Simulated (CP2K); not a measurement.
**C2H4BBrO (SMILES BrB1CCO1) at AM1**

What is the energy difference between two shapes of C2H4BBrO at AM1? The job is set up through an ASE script.

The calculation is run with CP2K 2026.2.

3 further runs of the same task are left out: 1 that didn't finish, 2 set aside as unsound or not needed.

## Step 1: Starting point

C2H4BBrO has 9 atoms, charge 0, and is taken as a singlet. As SMILES, `BrB1CCO1`. Geometry: relaxed at GFN2-xTB.

Bond lengths: Br1–B2 1.864 Å, B2–C3 1.589 Å, C3–C4 1.543 Å, B2–O5 1.358 Å, C4–O5 1.437 Å, C3–H6 1.088 Å, C3–H7 1.088 Å, C4–H8 1.090 Å, C4–H9 1.090 Å. Some angles: Br1–B2–C3 139.2°, Br1–B2–O5 126.2°, C3–B2–O5 94.7°, B2–C3–C4 79.8°, C3–C4–O5 93.5°, B2–O5–C4 91.9°, B2–C3–H6 119.3°, B2–C3–H7 119.2°, C4–C3–H6 113.9°, C4–C3–H7 113.9°.

## Step 2: Energy and gradient at AM1

The input, run.py:

```python
import numpy as np
from ase import Atoms
from ase.calculators.cp2k import CP2K

atoms = Atoms(['Br', 'B', 'C', 'C', 'O', 'H', 'H', 'H', 'H'],
              positions=[(-1.753540, 2.274990, 0.820680),
                         (-0.744120, 0.834570, 0.202220),
                         (0.567030, 0.028270, 0.595790),
                         (0.150900, -0.734670, -0.679040),
                         (-1.007210, 0.086520, -0.900050),
                         (1.535340, 0.518010, 0.520730),
                         (0.564240, -0.582340, 1.495760),
                         (0.835170, -0.652830, -1.523420),
                         (-0.147810, -1.772530, -0.532660)])
atoms.set_cell([13.3, 14.0, 13.0])
atoms.center()
cp2k_input = """
&FORCE_EVAL
 METHOD QS
 &DFT
  # Quickstep
  &QS
   METHOD AM1
   EPS_DEFAULT 1.0E-10
   &SE
    &COULOMB
     CUTOFF [angstrom] 50
     RC_RANGE [angstrom] 0
    &END COULOMB
    &EXCHANGE
     CUTOFF [angstrom] 50
     RC_RANGE [angstrom] 0
    &END EXCHANGE
   &END SE
  &END QS
  # isolated system
  &POISSON
   PERIODIC NONE
   POISSON_SOLVER ANALYTIC
  &END POISSON
  # SCF settings
  &SCF
   SCF_GUESS ATOMIC
   EPS_SCF 1.0E-07
   MAX_SCF 150
   ADDED_MOS 2
   &DIAGONALIZATION
    ALGORITHM STANDARD
   &END DIAGONALIZATION
   &MIXING
    METHOD DIRECT_P_MIXING
    ALPHA 0.4
   &END MIXING
  &END SCF
  &PRINT
   &MOMENTS
    PERIODIC F
    REFERENCE COM
    MAX_MOMENT 1
   &END MOMENTS
   &MO ON
    ENERGIES T
    OCCUPATION_NUMBERS T
    NDIGITS 6
    &EACH
     QS_SCF 0
    &END EACH
    ADD_LAST NUMERIC
   &END MO
   &HIRSHFELD OFF
   &END HIRSHFELD
  &END PRINT
 &END DFT
 # atoms, cell and kinds
 &SUBSYS
 &END SUBSYS
&END FORCE_EVAL
"""
calc = CP2K(command="cp2k.psmp -s", label="molecule", inp=cp2k_input, basis_set=None, basis_set_file=None, potential_file=None, pseudo_potential=None, xc=None, cutoff=None, max_scf=None, charge=None, uks=False,
            force_eval_method=None, print_level="LOW", poisson_solver=None, stress_tensor=False)
atoms.calc = calc
print("E / eV:", round(atoms.get_potential_energy(), 6))
forces = atoms.get_forces()
print(np.array2string(forces, precision=5, suppress_small=True))
print("largest force / (eV/A): %.4f" % np.linalg.norm(forces, axis=1).max())
```

Run with:

```console
$ OMP_NUM_THREADS=1 python run.py
```

What it wrote:

```text
E / eV: -1055.351168
[[ 0.17337 -0.03478  0.13376]
 [ 0.44571  0.58158  1.09944]
 [-0.26859 -0.12998 -0.42563]
 [ 0.59135 -0.04864  0.53583]
 [-1.26999 -0.11245 -1.38934]
 [ 0.40282  0.64702 -0.08901]
 [-0.33994 -0.20054  0.66341]
 [ 0.56393  0.14026 -0.6987 ]
 [-0.29866 -0.84246  0.17025]]
largest force / (eV/A): 1.8857
```

molecule.out:

```text
CP2K| version string:                                       CP2K version 2026.2
 CP2K| Input file name                                              molecule.inp

 GLOBAL| Basis set file name                                           BASIS_SET
 GLOBAL| Potential file name                                           POTENTIAL
 GLOBAL| Coordinate file name                                      __STD_INPUT__
 GLOBAL| Method name                                                        CP2K
 GLOBAL| Project name                                                   molecule
 GLOBAL| Run type                                                   ENERGY_FORCE
 GLOBAL| FFT library                                                       FFTW3
 GLOBAL| Diagonalization library                                       ScaLAPACK
 GLOBAL| Global print level                                                  LOW
 GLOBAL| Total number of message passing processes                             1
 GLOBAL| Number of threads for this process                                    1
 GLOBAL| CPU model name           Intel(R) Xeon(R) Platinum 8259CL CPU @ 2.50GHz

 GENERATE|  Preliminary Number of Bonds generated:                             0
 GENERATE|  Achieved consistency in connectivity generation.

 *** WARNING in qs_kind_types.F:2264 :: Information provided in the input ***
[... 5 lines left out ...]
 *** WARNING in qs_kind_types.F:2264 :: Information provided in the input ***
[... 5 lines left out ...]
 *** WARNING in qs_kind_types.F:2264 :: Information provided in the input ***
[... 76 lines left out ...]
  *** SCF run converged in    18 steps ***
[... 9 lines left out ...]
  Heat of formation [kcal/mol]:                               -58.05916322849588
[... 14 lines left out ...]
 SE_DIPOLE| Moment [a.u.]          -0.78277692       0.58322940      -0.11913699
[... 1 line left out ...]
 SE_DIPOLE| Derivative [a.u.]       0.00000000       0.00000000       0.00000000
[... 27 lines left out ...]
 -------------------------------------------------------------------------------
```

It took 1.9 s on 1 thread of Intel Xeon Platinum 8259CL at 2.50GHz (Skylake/Cascade Lake), shared host; peak memory 0.19 GiB.

## Step 3: The distorted shape, same level

The input, cp2k_ase.py:

```python
import numpy as np
from ase import Atoms
from ase.calculators.cp2k import CP2K

atoms = Atoms(['Br', 'B', 'C', 'C', 'O', 'H', 'H', 'H', 'H'],
              positions=[(-1.753540, 2.274990, 0.820680),
                         (-0.691509, 0.984160, 0.422644),
                         (0.567030, 0.028270, 0.595790),
                         (0.150900, -0.734670, -0.679040),
                         (-1.007210, 0.086520, -0.900050),
                         (1.535340, 0.518010, 0.520730),
                         (0.564240, -0.582340, 1.495760),
                         (0.835170, -0.652830, -1.523420),
                         (-0.147810, -1.772530, -0.532660)])
atoms.set_cell([13.3, 14.0, 13.0])
atoms.center()
cp2k_input = """
&FORCE_EVAL
    METHOD Quickstep
    &DFT
        ! Quickstep
        &QS
            METHOD AM1
            EPS_DEFAULT 1.0E-10
            &SE
                &COULOMB
                    CUTOFF [angstrom] 50
                    RC_RANGE [angstrom] 0
                &END COULOMB
                &EXCHANGE
                    CUTOFF [angstrom] 50
                    RC_RANGE [angstrom] 0
                &END EXCHANGE
            &END SE
        &END QS
        &POISSON
            PERIODIC NONE
            POISSON_SOLVER ANALYTIC
        &END POISSON
        ! SCF settings
        &SCF
            SCF_GUESS ATOMIC
            EPS_SCF 1.0E-07
            MAX_SCF 150
            ADDED_MOS 2
            &DIAGONALIZATION
                ALGORITHM STANDARD
            &END DIAGONALIZATION
            &MIXING
                METHOD DIRECT_P_MIXING
                ALPHA 0.4
            &END MIXING
        &END SCF
        ! extra output
        &PRINT
            &MOMENTS
                PERIODIC F
                REFERENCE COM
                MAX_MOMENT 1
            &END MOMENTS
            &MO ON
                ENERGIES T
                OCCUPATION_NUMBERS T
                NDIGITS 6
                &EACH
                    QS_SCF 0
                &END EACH
                ADD_LAST NUMERIC
            &END MO
            &HIRSHFELD OFF
            &END HIRSHFELD
        &END PRINT
    &END DFT
    ! atoms, cell and kinds
    &SUBSYS
    &END SUBSYS
&END FORCE_EVAL
"""
cp2k = CP2K(command="cp2k.psmp -s", label="molecule", inp=cp2k_input, basis_set=None, basis_set_file=None, potential_file=None, pseudo_potential=None, xc=None, cutoff=None, max_scf=None, charge=None, uks=False,
            force_eval_method=None, print_level="LOW", poisson_solver=None, stress_tensor=False)
atoms.calc = cp2k
e = atoms.get_potential_energy()
f = atoms.get_forces()
print(f"energy = {e:.6f} eV")
print("forces (eV/angstrom):")
for s, v in zip(atoms.get_chemical_symbols(), f):
    print(f"{s:2s} {v[0]:10.5f} {v[1]:10.5f} {v[2]:10.5f}")
```

Run with:

```console
$ OMP_NUM_THREADS=1 python cp2k_ase.py
```

What it wrote:

```text
energy = -1054.483019 eV
forces (eV/angstrom):
Br   -1.43363    2.27161    1.13291
B     1.67231   -5.19217   -4.17907
C    -0.32148    0.34279    0.05243
C    -0.81779    1.49696    0.88080
O     0.21456    1.52943    1.92868
H     0.54381    0.57473   -0.11747
H    -0.25325   -0.33253    0.68817
H     0.61728    0.13245   -0.61581
H    -0.22181   -0.82328    0.22934
```

molecule.out:

```text
CP2K| version string:                                       CP2K version 2026.2
 CP2K| Input file name                                              molecule.inp

 GLOBAL| Basis set file name                                           BASIS_SET
 GLOBAL| Potential file name                                           POTENTIAL
 GLOBAL| Coordinate file name                                      __STD_INPUT__
 GLOBAL| Method name                                                        CP2K
 GLOBAL| Project name                                                   molecule
 GLOBAL| Run type                                                   ENERGY_FORCE
 GLOBAL| FFT library                                                       FFTW3
 GLOBAL| Diagonalization library                                       ScaLAPACK
 GLOBAL| Global print level                                                  LOW
 GLOBAL| Total number of message passing processes                             1
 GLOBAL| Number of threads for this process                                    1
 GLOBAL| CPU model name           Intel(R) Xeon(R) Platinum 8259CL CPU @ 2.50GHz

 GENERATE|  Preliminary Number of Bonds generated:                             0
 GENERATE|  Achieved consistency in connectivity generation.

 *** WARNING in qs_kind_types.F:2264 :: Information provided in the input ***
[... 5 lines left out ...]
 *** WARNING in qs_kind_types.F:2264 :: Information provided in the input ***
[... 5 lines left out ...]
 *** WARNING in qs_kind_types.F:2264 :: Information provided in the input ***
[... 77 lines left out ...]
  *** SCF run converged in    19 steps ***
[... 9 lines left out ...]
  Heat of formation [kcal/mol]:                               -38.03916218561192
[... 14 lines left out ...]
 SE_DIPOLE| Moment [a.u.]          -0.66950959      -0.04977759      -0.71921556
[... 1 line left out ...]
 SE_DIPOLE| Derivative [a.u.]       0.00000000       0.00000000       0.00000000
[... 27 lines left out ...]
 -------------------------------------------------------------------------------
```

Wall time 2 s (1 thread of Intel Xeon Platinum 8259CL at 2.50GHz (Skylake/Cascade Lake), shared host); peak memory 0.18 GiB.

## Step 4: What came out

Level: AM1.

| quantity | value |
| --- | --- |
| first shape: total energy | -38.78344 Eh |
| first shape: dipole moment | 2.50 D |
| first shape: HOMO energy | -10.96 eV |
| first shape: LUMO energy | 0.35 eV |
| first shape: HOMO–LUMO gap | 11.31 eV |
| first shape: heat of formation | -58.1 kcal/mol |
| distorted shape: total energy | -38.75154 Eh |
| distorted shape: dipole moment | 2.50 D |
| distorted shape: HOMO energy | -10.72 eV |
| distorted shape: LUMO energy | 0.03 eV |
| distorted shape: HOMO–LUMO gap | 10.75 eV |
| distorted shape: heat of formation | -38.0 kcal/mol |
| energy change with the atoms displaced | 0.868 eV |

**Reading.** With the atoms displaced the energy rises by 0.87 eV (20.0 kcal/mol). The first shape isn't relaxed at this level, so the change isn't measured from a minimum.
